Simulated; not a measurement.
# Al2SiO: from a guess to a relaxed structure

Where does this trial cell of Al2SiO go when cell and atoms are let free?

Computed with an electronic-structure code (DFT PBE, scalar-relativistic, plane waves, PAW, unless a step's input says otherwise).

## Step 1: The starting structure

Symmetry: I4/mmm, No. 139, tetragonal system. The conventional cell has a = 4.696 Å, b = 4.696 Å, c = 4.851 Å, α = 90.00°, β = 90.00°, γ = 90.00°. Al (site symmetry -4m2) has 2 Al at 2.43 Å and 4 Si at 2.64 Å and 4 O at 2.64 Å as nearest neighbours. Si (site symmetry 4/mmm) has 2 O at 2.43 Å and 8 Al at 2.64 Å as nearest neighbours. O (site symmetry 4/mmm) has 2 Si at 2.43 Å and 8 Al at 2.64 Å as nearest neighbours.

As a file:

```cif
data_structure
_symmetry_space_group_name_H-M 'I4/mmm'
_symmetry_Int_Tables_number 139
_cell_length_a 4.6962
_cell_length_b 4.6962
_cell_length_c 4.8513
_cell_angle_alpha 90.000
_cell_angle_beta 90.000
_cell_angle_gamma 90.000
_cell_volume 106.99
loop_
_atom_site_label
_atom_site_type_symbol
_atom_site_symmetry_multiplicity
_atom_site_Wyckoff_symbol
_atom_site_fract_x
_atom_site_fract_y
_atom_site_fract_z
_atom_site_occupancy
Al1 Al 4 d 0.00000 0.50000 0.25000 1
Si1 Si 2 b 0.00000 0.00000 0.50000 1
O1 O 2 a 0.00000 0.00000 0.00000 1
```

Recipe of the guess: random cell by space group and Wyckoff sites (I4/mmm, No. 139). Lengths come from tabulated atomic sizes and are only a guess.

## Step 2: The guess as it stands, on a coarse mesh

The input, input.yaml:

```yaml
crystal:
  lattice:
    - [-2.34809254, 2.34809254, 2.42566565]
    - [2.34809254, -2.34809254, 2.42566565]
    - [2.34809254, 2.34809254, -2.42566565]
  atoms:
    - { symbol: Al, position: [0.75, 0.25, 0.5] }
    - { symbol: Al, position: [0.25, 0.75, 0.5] }
    - { symbol: Si, position: [0.5, 0.5, 0.0] }
    - { symbol: O, position: [0.0, 0.0, 0.0] }
basis:
  ecutwfc: 420
kpoints:
  mp_grid: { grid: [6, 6, 6] }
hamiltonian:
  xc: pbe
scf:
  occupations: { method: gaussian, width: 0.1 }
  lower_state_search: "off"
output:
  forces: true
  stress: true
  eigenvalues: true
```

Run with:

```bash
dft run input.yaml --threads 1 --pin off --max-ram 2560MiB --backend cpu --events-out ev --progress --plain --runs-dir out
```

Further runs follow: spin check on a coarse mesh; rough relaxation on the coarse mesh; full relaxation.

What does the calculation give? Wanted: conventional cell; volume; energy over the elements; gap on the mesh.

**Answer**, as computed:

| quantity | value |
| --- | --- |
| symmetry at the end (tolerance 0.05 Å) | space group I4/mmm (No. 139) |
| conventional cell | a = 4.396 Å, b = 4.396 Å, c = 5.581 Å, α = 90.00°, β = 90.00°, γ = 90.00° |
| volume | 13.48 Å³/atom |
| energy over the elements (uncorrected; H, N, O, F and Cl as molecules) | -0.03 eV/atom |
| gap on the mesh | none (metal) |

In words: The space group I4/mmm (No. 139) is kept, and the volume per atom grows by 0.8 % from the first guess. The formation energy of this structure is too near zero to say whether it is bound against the elements. No finished test with a distortion of lower symmetry is shown, so the end may be a saddle point. A spin-polarised run here lost its starting moments, which speaks against magnetism, though one start doesn't rule it out. Other magnetic orders were not searched.

Wall times with 4 atoms in the input, where recorded: PBE single point (3 runs), 0.76 to 2.5 s each; PBE cell relaxation (2 runs), 7.7 to 15 s each. They ran on one thread of Intel Xeon 6975P-C (Granite Rapids). This isn't a like-for-like benchmark. The hosts were shared, so the times are rough. The program was a development build.
